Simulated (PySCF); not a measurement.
# CH₉NOSi₂: core binding energies at several levels of theory

Aim: compute the core binding energies of CH₉NOSi₂ (`C[Si@H](O)[SiH2]N`) at several levels, and see how far they spread and what each costs.

The runs use PySCF 2.14.0, with density-fitted response routines of our own; the level of theory stands in each step. All values are computed, except where a source is named. Atoms are numbered from 0 throughout.

## 1. Starting geometry

14 atoms, charge 0, multiplicity 1; geometry from: GFN2-xTB. The atoms were then displaced at random by about 0.01 Å, so the start is not that level's minimum.

Bonds of the start (Å): C0–Si1 1.93, Si1–O2 1.64, Si1–Si3 2.26, Si3–N4 1.73, C0–H5 1.05, C0–H6 1.09, C0–H7 1.09, Si1–H8 1.46, O2–H9 0.97, Si3–H10 1.47, Si3–H11 1.49, N4–H12 1.02, N4–H13 1.02.

## 2. Optimising the geometry at PBE0-D3(BJ)/def2-SVP

Job settings and geometry (Å):

```
{"job": {"xc": "PBE0", "basis": "def2-SVP", "d3": "d3bj", "grid": 1, "shake": 0.01, "kind": "geom"}, "charge": 0, "multiplicity": 1}
C      2.055300    -0.223720     0.399930
Si     0.598420     0.254080    -0.778940
O      0.218390     1.846460    -0.620960
Si    -1.347920    -0.810350    -0.357480
N     -2.051120    -0.149400     1.079790
H      2.284800    -1.244920     0.305910
H      2.946560     0.370700     0.185000
H      1.782620    -0.009790     1.428280
H      1.131910     0.067540    -2.122170
H      0.908270     2.522120    -0.649530
H     -1.246810    -2.243070    -0.028070
H     -2.299180    -0.758970    -1.500950
H     -2.942650    -0.497240     1.444880
H     -2.045760     0.861470     1.206560
```

The run is started by

```bash
OMP_NUM_THREADS=1 python probes_run.py task.json out
```

One launch serves the whole session: the jobs run in the order shown.

What it wrote:

```text
step   0  E = -751.79568660  max force = 0.038713
step   1  E = -751.80617242  max force = 0.006404
step   2  E = -751.80644371  max force = 0.001606
step   3  E = -751.80651213  max force = 0.000733
step   4  E = -751.80654862  max force = 0.000731
step   5  E = -751.80658728  max force = 0.000858
step   6  E = -751.80661216  max force = 0.000717
step   7  E = -751.80662678  max force = 0.000527
step   8  E = -751.80663425  max force = 0.000390
optimisation converged
```

Wall time 55 s (1 thread of Arm Neoverse V1, shared host); peak memory 0.51 GiB.

Relaxation path:

| step | energy from step 0 (eV) | largest force component (eV/Å) |
| --- | --- | --- |
| 0 | 0.0000 | 1.9907 |
| 1 | -0.2853 | 0.3293 |
| 2 | -0.2927 | 0.0826 |
| 3 | -0.2946 | 0.0377 |
| 4 | -0.2956 | 0.0376 |
| 5 | -0.2966 | 0.0441 |
| 6 | -0.2973 | 0.0369 |
| 7 | -0.2977 | 0.0271 |
| 8 | -0.2979 | 0.0201 |

Distances of close pairs at the start and the end, largest changes first:

```
   bond  before (Å)  after (Å)  change (Å)
Si1–Si3       2.258      2.339      +0.081
 C0–Si1       1.934      1.878      -0.056
  C0–H5       1.051      1.102      +0.051
 Si1–H8       1.457      1.502      +0.045
 Si1–O2       1.645      1.686      +0.042
Si3–H10       1.474      1.498      +0.025
Si3–H11       1.488      1.506      +0.018
  C0–H7       1.085      1.101      +0.016
```

The end geometry stands in the next job.

```
                         at the end point                value
  point group (found at 0.08 Å tolerance)                   C1
rotational constants (GHz, main isotopes)  4.026, 1.933, 1.717
                        dipole moment (D)                 1.47
```

## 3. Core-electron binding energies: SCAN, X2C

Job settings and geometry (Å):

```
{"job": {"kind": "xps"}, "charge": 0, "multiplicity": 1}
C      1.976273    -0.249421     0.399164
Si     0.614083     0.272595    -0.782990
O      0.112260     1.853952    -0.480312
Si    -1.371775    -0.887158    -0.355390
N     -1.938613    -0.044212     1.057035
H      2.283395    -1.287509     0.191831
H      2.868836     0.390786     0.311827
H      1.611979    -0.201514     1.437040
H      1.128196     0.150295    -2.188890
H      0.782025     2.540544    -0.551635
H     -1.136604    -2.327286    -0.015245
H     -2.287776    -0.892606    -1.550684
H     -2.815997    -0.300993     1.496677
H     -1.833637     0.966397     1.024618
```

With the program's defaults for keys left out, this is: delta-SCF UKS SCAN, pcX-2 on the ionised atom, pcseg-1 elsewhere, spin-free X2C.

What it wrote:

```text
ground state, core basis on atom 0 (C), 154 functions
  cycle   1  E = -753.46707135  |g| = 8.70e-01
  cycle   2  E = -753.10643101  |g| = 1.55e+00
  cycle   3  E = -753.61688203  |g| = 1.73e-01
  cycle   4  E = -753.62335840  |g| = 6.85e-02
  cycle   5  E = -753.62441370  |g| = 1.65e-02
  cycle   6  E = -753.62449102  |g| = 7.64e-03
  cycle   7  E = -753.62450194  |g| = 1.89e-03
  cycle   8  E = -753.62450510  |g| = 3.90e-04
  E(ground) = -753.69777617 Eh
hole in C 1s of atom 0
  cycle   1  E = -742.39562224  |g| = 1.50e+00
  cycle   2  E = -741.02752937  |g| = 2.00e+00
  cycle   3  E = -742.80216264  |g| = 5.65e-01
  cycle   4  E = -742.90889843  |g| = 3.50e-01
  cycle   5  E = -742.96045940  |g| = 9.72e-02
  cycle   6  E = -742.96446807  |g| = 3.15e-02
  cycle   7  E = -742.96481744  |g| = 1.70e-02
  cycle   8  E = -742.96494017  |g| = 5.26e-03
  cycle   9  E = -742.96495960  |g| = 1.49e-03
  cycle  10  E = -742.96496261  |g| = 4.73e-04
  E(ion) = -743.03707922 Eh   <S^2> = 0.7670   hole on atom = 1.000   binding energy = 290.092 eV
ground state, core basis on atom 1 (Si), 165 functions
  cycle   1  E = -753.72559882  |g| = 2.88e-01
  cycle   2  E = -753.72565219  |g| = 4.20e-02
  cycle   3  E = -753.72561111  |g| = 3.52e-02
  cycle   4  E = -753.72584619  |g| = 8.08e-03
  cycle   5  E = -753.72586286  |g| = 1.88e-03
  cycle   6  E = -753.72586480  |g| = 2.99e-04
  E(ground) = -753.75692402 Eh
hole in Si 1s of atom 1
  cycle   1  E = -684.79618210  |g| = 4.35e+00
  cycle   2  E = -683.16171710  |g| = 2.57e+00
  cycle   3  E = -681.45943122  |g| = 2.26e+00
  cycle   4  E = -685.71297823  |g| = 5.67e-01
  cycle   5  E = -685.73717553  |g| = 5.51e-01
  cycle   6  E = -685.85366566  |g| = 1.15e-01
  cycle   7  E = -685.85972037  |g| = 4.24e-02
  cycle   8  E = -685.86057826  |g| = 1.19e-02
  cycle   9  E = -685.86065240  |g| = 2.90e-03
  cycle  10  E = -685.86065735  |g| = 9.67e-04
  cycle  11  E = -685.86065872  |g| = 2.60e-04
  E(ion) = -685.89928743 Eh   <S^2> = 0.7522   hole on atom = 1.000   binding energy = 1846.500 eV
hole in Si 2p of atom 1
  cycle   1  E = -749.45624109  |g| = 1.24e+00
  cycle   2  E = -747.80402637  |g| = 1.71e+00
  cycle   3  E = -749.43077071  |g| = 8.09e-01
  cycle   4  E = -749.76563662  |g| = 1.58e-01
  cycle   5  E = -749.77952173  |g| = 1.15e-01
  cycle   6  E = -749.78569285  |g| = 2.82e-02
  cycle   7  E = -749.78592390  |g| = 1.71e-02
  cycle   8  E = -749.78603899  |g| = 2.97e-03
  cycle   9  E = -749.78604295  |g| = 6.34e-04
  cycle  10  E = -749.78604254  |g| = 2.06e-04
  E(ion) = -749.82740682 Eh   <S^2> = 0.7514   hole on atom = 1.003   binding energy = 106.928 eV
  2p3/2 = 106.681 eV   2p1/2 = 107.306 eV
ground state, core basis on atom 2 (O), 154 functions
  cycle   1  E = -753.65676042  |g| = 9.95e-02
  cycle   2  E = -753.65614661  |g| = 7.22e-02
  cycle   3  E = -753.65651336  |g| = 5.92e-02
  cycle   4  E = -753.65711181  |g| = 5.83e-03
  cycle   5  E = -753.65712030  |g| = 5.60e-04
  cycle   6  E = -753.65712014  |g| = 1.58e-04
  E(ground) = -753.72691362 Eh
hole in O 1s of atom 2
  cycle   1  E = -733.05751626  |g| = 2.22e+00
  cycle   2  E = -730.83169956  |g| = 2.57e+00
  cycle   3  E = -733.46272583  |g| = 9.16e-01
  cycle   4  E = -733.79923348  |g| = 4.08e-01
  cycle   5  E = -733.86338371  |g| = 1.53e-01
  cycle   6  E = -733.87476892  |g| = 3.12e-02
  cycle   7  E = -733.87539318  |g| = 6.27e-03
  cycle   8  E = -733.87541522  |g| = 2.32e-03
  cycle   9  E = -733.87541900  |g| = 1.31e-03
  cycle  10  E = -733.87542020  |g| = 2.64e-04
  E(ion) = -733.94589363 Eh   <S^2> = 0.7619   hole on atom = 1.000   binding energy = 538.269 eV
ground state, core basis on atom 3 (Si), 165 functions
  cycle   1  E = -753.72067374  |g| = 2.94e-01
  cycle   2  E = -753.71914752  |g| = 1.17e-01
  cycle   3  E = -753.71713757  |g| = 1.52e-01
  cycle   4  E = -753.72151819  |g| = 1.23e-02
  cycle   5  E = -753.72154013  |g| = 2.16e-03
  cycle   6  E = -753.72154046  |g| = 4.67e-04
  E(ground) = -753.75274185 Eh
hole in Si 1s of atom 3
  cycle   1  E = -684.80454034  |g| = 4.35e+00
  cycle   2  E = -684.85962884  |g| = 2.15e+00
  cycle   3  E = -685.48945984  |g| = 7.84e-01
  cycle   4  E = -685.81247140  |g| = 3.32e-01
  cycle   5  E = -685.85787269  |g| = 1.49e-01
  cycle   6  E = -685.86864231  |g| = 3.15e-02
  cycle   7  E = -685.86898435  |g| = 1.52e-02
  cycle   8  E = -685.86910426  |g| = 4.63e-03
  cycle   9  E = -685.86911437  |g| = 1.80e-03
  cycle  10  E = -685.86911700  |g| = 5.95e-04
  cycle  11  E = -685.86911570  |g| = 1.39e-04
  E(ion) = -685.90823912 Eh   <S^2> = 0.7523   hole on atom = 1.000   binding energy = 1846.143 eV
hole in Si 2p of atom 3
  cycle   1  E = -749.46409314  |g| = 1.24e+00
  cycle   2  E = -749.32280015  |g| = 1.11e+00
  cycle   3  E = -749.74662503  |g| = 2.84e-01
  cycle   4  E = -749.78531763  |g| = 1.33e-01
  cycle   5  E = -749.79251471  |g| = 4.92e-02
  cycle   6  E = -749.79379006  |g| = 1.00e-02
  cycle   7  E = -749.79383160  |g| = 4.63e-03
  cycle   8  E = -749.79384268  |g| = 1.28e-03
  cycle   9  E = -749.79384544  |g| = 5.38e-04
  cycle  10  E = -749.79384481  |g| = 1.59e-04
  E(ion) = -749.83630287 Eh   <S^2> = 0.7519   hole on atom = 1.002   binding energy = 106.572 eV
  2p3/2 = 106.349 eV   2p1/2 = 106.973 eV
ground state, core basis on atom 4 (N), 154 functions
  cycle   1  E = -753.63907006  |g| = 7.58e-02
  cycle   2  E = -753.63902604  |g| = 2.86e-02
  cycle   3  E = -753.63899953  |g| = 3.22e-02
  cycle   4  E = -753.63922275  |g| = 5.17e-03
  cycle   5  E = -753.63922842  |g| = 4.20e-04
  E(ground) = -753.71049579 Eh
hole in N 1s of atom 4
  cycle   1  E = -738.07762275  |g| = 1.86e+00
  cycle   2  E = -737.52766477  |g| = 2.00e+00
  cycle   3  E = -738.74040872  |g| = 3.45e-01
  cycle   4  E = -738.77807000  |g| = 7.37e-02
  cycle   5  E = -738.77970187  |g| = 4.85e-02
  cycle   6  E = -738.78053248  |g| = 1.48e-02
  cycle   7  E = -738.78063282  |g| = 2.94e-03
  cycle   8  E = -738.78063933  |g| = 1.10e-03
  cycle   9  E = -738.78064134  |g| = 5.74e-04
  cycle  10  E = -738.78064019  |g| = 2.07e-04
  E(ion) = -738.85047262 Eh   <S^2> = 0.7648   hole on atom = 1.000   binding energy = 404.362 eV
```

Run time: 51 s. Hardware: 1 thread of Arm Neoverse V1, shared host; peak memory 0.62 GiB.

The holes in one table. −ε is the ground-state orbital energy:

```
       hole  stands for                    environment  ΔSCF (eV; 2p as the shell's mean)  −ε (eV)   ⟨S²⟩
  C1s on C0          C0     methyl carbon bonded to Si                             290.09    273.2  0.767
Si1s on Si1         Si1  silicon bonded to C, O, Si, H                            1846.50   1793.5  0.752
Si2p on Si1         Si1  silicon bonded to C, O, Si, H                             106.89     96.2  0.751
  O1s on O2          O2         oxygen bonded to Si, H                             538.27    516.5  0.762
Si1s on Si3         Si3   silicon bonded to N, Si, 2 H                            1846.14   1793.1  0.752
Si2p on Si3         Si3   silicon bonded to N, Si, 2 H                             106.56     95.9  0.752
  N1s on N4          N4     nitrogen bonded to Si, 2 H                             404.36    385.3  0.765
```

With the spin-orbit splitting: Si1 2p3/2 106.68, 2p1/2 107.31 eV; Si3 2p3/2 106.35, 2p1/2 106.97 eV. The table gives each 2p level as the mean over the whole 2p shell (two parts 2p3/2, one part 2p1/2), which differs a little from the single hole in the log.

## 4. Core-electron binding energies: B3LYP, X2C

The job, as its differences from that of step 3:

```diff
@@ -1,2 +1,2 @@
-{"job": {"kind": "xps"}, "charge": 0, "multiplicity": 1}
+{"job": {"kind": "xps", "xc": "B3LYP"}, "charge": 0, "multiplicity": 1}
 C      1.976273    -0.249421     0.399164
```

Level: delta-SCF UKS B3LYP, pcX-2 on the ionised atom, pcseg-1 elsewhere, spin-free X2C.

What it wrote:

```text
ground state, core basis on atom 0 (C), 154 functions
  cycle   1  E = -753.61536424  |g| = 8.39e-01
  cycle   2  E = -753.36465171  |g| = 1.38e+00
  cycle   3  E = -753.75423380  |g| = 1.27e-01
  cycle   4  E = -753.75733010  |g| = 5.54e-02
  cycle   5  E = -753.75802894  |g| = 9.87e-03
  cycle   6  E = -753.75805261  |g| = 4.65e-03
  cycle   7  E = -753.75805657  |g| = 5.90e-04
  cycle   8  E = -753.75805633  |g| = 1.29e-04
  E(ground) = -753.75858437 Eh
hole in C 1s of atom 0
  cycle   1  E = -742.53279344  |g| = 1.51e+00
  cycle   2  E = -742.06483377  |g| = 1.69e+00
  cycle   3  E = -743.06350984  |g| = 2.75e-01
  cycle   4  E = -743.08422844  |g| = 1.65e-01
  cycle   5  E = -743.09430347  |g| = 3.02e-02
  cycle   6  E = -743.09467578  |g| = 4.26e-03
  cycle   7  E = -743.09468693  |g| = 1.83e-03
  cycle   8  E = -743.09469041  |g| = 1.20e-03
  cycle   9  E = -743.09469110  |g| = 4.31e-04
  E(ion) = -743.09520420 Eh   <S^2> = 0.7597   hole on atom = 1.000   binding energy = 290.165 eV
ground state, core basis on atom 1 (Si), 165 functions
  cycle   1  E = -753.83107936  |g| = 1.65e-01
  cycle   2  E = -753.83120014  |g| = 3.87e-02
  cycle   3  E = -753.83128637  |g| = 2.10e-02
  cycle   4  E = -753.83135686  |g| = 2.90e-03
  cycle   5  E = -753.83135984  |g| = 7.84e-04
  cycle   6  E = -753.83135983  |g| = 9.99e-05
  E(ground) = -753.83137929 Eh
hole in Si 1s of atom 1
  cycle   1  E = -684.93982263  |g| = 4.39e+00
  cycle   2  E = -684.47086949  |g| = 2.35e+00
  cycle   3  E = -685.32714069  |g| = 1.08e+00
  cycle   4  E = -685.98117848  |g| = 3.08e-01
  cycle   5  E = -686.00861681  |g| = 1.75e-01
  cycle   6  E = -686.02286281  |g| = 1.88e-02
  cycle   7  E = -686.02301020  |g| = 1.00e-02
  cycle   8  E = -686.02304673  |g| = 4.48e-03
  cycle   9  E = -686.02305423  |g| = 6.07e-04
  cycle  10  E = -686.02305398  |g| = 2.58e-04
  E(ion) = -686.02312658 Eh   <S^2> = 0.7518   hole on atom = 1.000   binding energy = 1845.157 eV
hole in Si 2p of atom 1
  cycle   1  E = -749.57000112  |g| = 1.23e+00
  cycle   2  E = -749.49917517  |g| = 1.07e+00
  cycle   3  E = -749.87304370  |g| = 2.46e-01
  cycle   4  E = -749.89782279  |g| = 1.19e-01
  cycle   5  E = -749.90249121  |g| = 3.92e-02
  cycle   6  E = -749.90324036  |g| = 5.95e-03
  cycle   7  E = -749.90325858  |g| = 1.54e-03
  cycle   8  E = -749.90325962  |g| = 6.40e-04
  cycle   9  E = -749.90325972  |g| = 2.39e-04
  E(ion) = -749.90334985 Eh   <S^2> = 0.7518   hole on atom = 1.002   binding energy = 106.887 eV
  2p3/2 = 106.642 eV   2p1/2 = 107.262 eV
ground state, core basis on atom 2 (O), 154 functions
  cycle   1  E = -753.78906563  |g| = 6.85e-02
  cycle   2  E = -753.78893075  |g| = 3.96e-02
  cycle   3  E = -753.78900863  |g| = 3.51e-02
  cycle   4  E = -753.78921515  |g| = 3.34e-03
  cycle   5  E = -753.78921941  |g| = 2.69e-04
  E(ground) = -753.78923096 Eh
hole in O 1s of atom 2
  cycle   1  E = -733.20444115  |g| = 2.23e+00
  cycle   2  E = -731.14715521  |g| = 2.54e+00
  cycle   3  E = -733.65899171  |g| = 8.62e-01
  cycle   4  E = -733.95783041  |g| = 3.64e-01
  cycle   5  E = -734.00890316  |g| = 1.24e-01
  cycle   6  E = -734.01579379  |g| = 2.14e-02
  cycle   7  E = -734.01608436  |g| = 4.64e-03
  cycle   8  E = -734.01609373  |g| = 1.43e-03
  cycle   9  E = -734.01609505  |g| = 7.52e-04
  cycle  10  E = -734.01609435  |g| = 1.19e-04
  E(ion) = -734.01595536 Eh   <S^2> = 0.7568   hole on atom = 1.000   binding energy = 538.058 eV
ground state, core basis on atom 3 (Si), 165 functions
  cycle   1  E = -753.82688201  |g| = 1.67e-01
  cycle   2  E = -753.82670043  |g| = 6.16e-02
  cycle   3  E = -753.82658198  |g| = 6.18e-02
  cycle   4  E = -753.82726577  |g| = 1.01e-02
  cycle   5  E = -753.82728043  |g| = 9.78e-04
  cycle   6  E = -753.82728282  |g| = 1.78e-04
  E(ground) = -753.82772276 Eh
hole in Si 1s of atom 3
  cycle   1  E = -684.94917575  |g| = 4.39e+00
  cycle   2  E = -685.27935614  |g| = 2.02e+00
  cycle   3  E = -685.83346619  |g| = 6.18e-01
  cycle   4  E = -685.99162712  |g| = 2.88e-01
  cycle   5  E = -686.02762357  |g| = 9.76e-02
  cycle   6  E = -686.03225502  |g| = 1.10e-02
  cycle   7  E = -686.03229745  |g| = 5.78e-03
  cycle   8  E = -686.03231452  |g| = 9.38e-04
  cycle   9  E = -686.03231457  |g| = 3.80e-04
  E(ion) = -686.03277845 Eh   <S^2> = 0.7518   hole on atom = 1.000   binding energy = 1844.794 eV
hole in Si 2p of atom 3
  cycle   1  E = -749.57860883  |g| = 1.23e+00
  cycle   2  E = -749.57573935  |g| = 1.00e+00
  cycle   3  E = -749.89043148  |g| = 2.01e-01
  cycle   4  E = -749.90714993  |g| = 1.05e-01
  cycle   5  E = -749.91161617  |g| = 2.95e-02
  cycle   6  E = -749.91207298  |g| = 4.57e-03
  cycle   7  E = -749.91208189  |g| = 1.14e-03
  cycle   8  E = -749.91208287  |g| = 4.72e-04
  E(ion) = -749.91252371 Eh   <S^2> = 0.7524   hole on atom = 1.002   binding energy = 106.538 eV
  2p3/2 = 106.320 eV   2p1/2 = 106.939 eV
ground state, core basis on atom 4 (N), 154 functions
  cycle   1  E = -753.77155330  |g| = 5.38e-02
  cycle   2  E = -753.77153341  |g| = 2.11e-02
  cycle   3  E = -753.77153206  |g| = 2.21e-02
  cycle   4  E = -753.77163621  |g| = 2.49e-03
  cycle   5  E = -753.77163722  |g| = 1.73e-04
  E(ground) = -753.77194284 Eh
hole in N 1s of atom 4
  cycle   1  E = -738.22105983  |g| = 1.87e+00
  cycle   2  E = -737.79419278  |g| = 1.95e+00
  cycle   3  E = -738.89027418  |g| = 2.75e-01
  cycle   4  E = -738.91460622  |g| = 4.10e-02
  cycle   5  E = -738.91520645  |g| = 1.75e-02
  cycle   6  E = -738.91531354  |g| = 6.11e-03
  cycle   7  E = -738.91532925  |g| = 1.31e-03
  cycle   8  E = -738.91533115  |g| = 4.99e-04
  E(ion) = -738.91560910 Eh   <S^2> = 0.7584   hole on atom = 1.000   binding energy = 404.261 eV
```

It took 62 s on 1 thread of Arm Neoverse V1, shared host; peak memory 0.67 GiB.

Binding energies by hole, beside the orbital energy of the ground state; the difference holds orbital relaxation and, for a density functional, its self-interaction error:

```
       hole  stands for                    environment  ΔSCF (eV; 2p as the shell's mean)  −ε (eV)   ⟨S²⟩
  C1s on C0          C0     methyl carbon bonded to Si                             290.17    276.5  0.760
Si1s on Si1         Si1  silicon bonded to C, O, Si, H                            1845.16   1803.0  0.752
Si2p on Si1         Si1  silicon bonded to C, O, Si, H                             106.85     98.8  0.752
  O1s on O2          O2         oxygen bonded to Si, H                             538.06    520.7  0.757
Si1s on Si3         Si3   silicon bonded to N, Si, 2 H                            1844.79   1802.6  0.752
Si2p on Si3         Si3   silicon bonded to N, Si, 2 H                             106.53     98.5  0.752
  N1s on N4          N4     nitrogen bonded to Si, 2 H                             404.26    389.0  0.758
```

With the spin-orbit splitting: Si1 2p3/2 106.64, 2p1/2 107.26 eV; Si3 2p3/2 106.32, 2p1/2 106.94 eV. The table gives each 2p level as the mean over the whole 2p shell (two parts 2p3/2, one part 2p1/2), which differs a little from the single hole in the log.

(Part 1 of 4 ends here.)
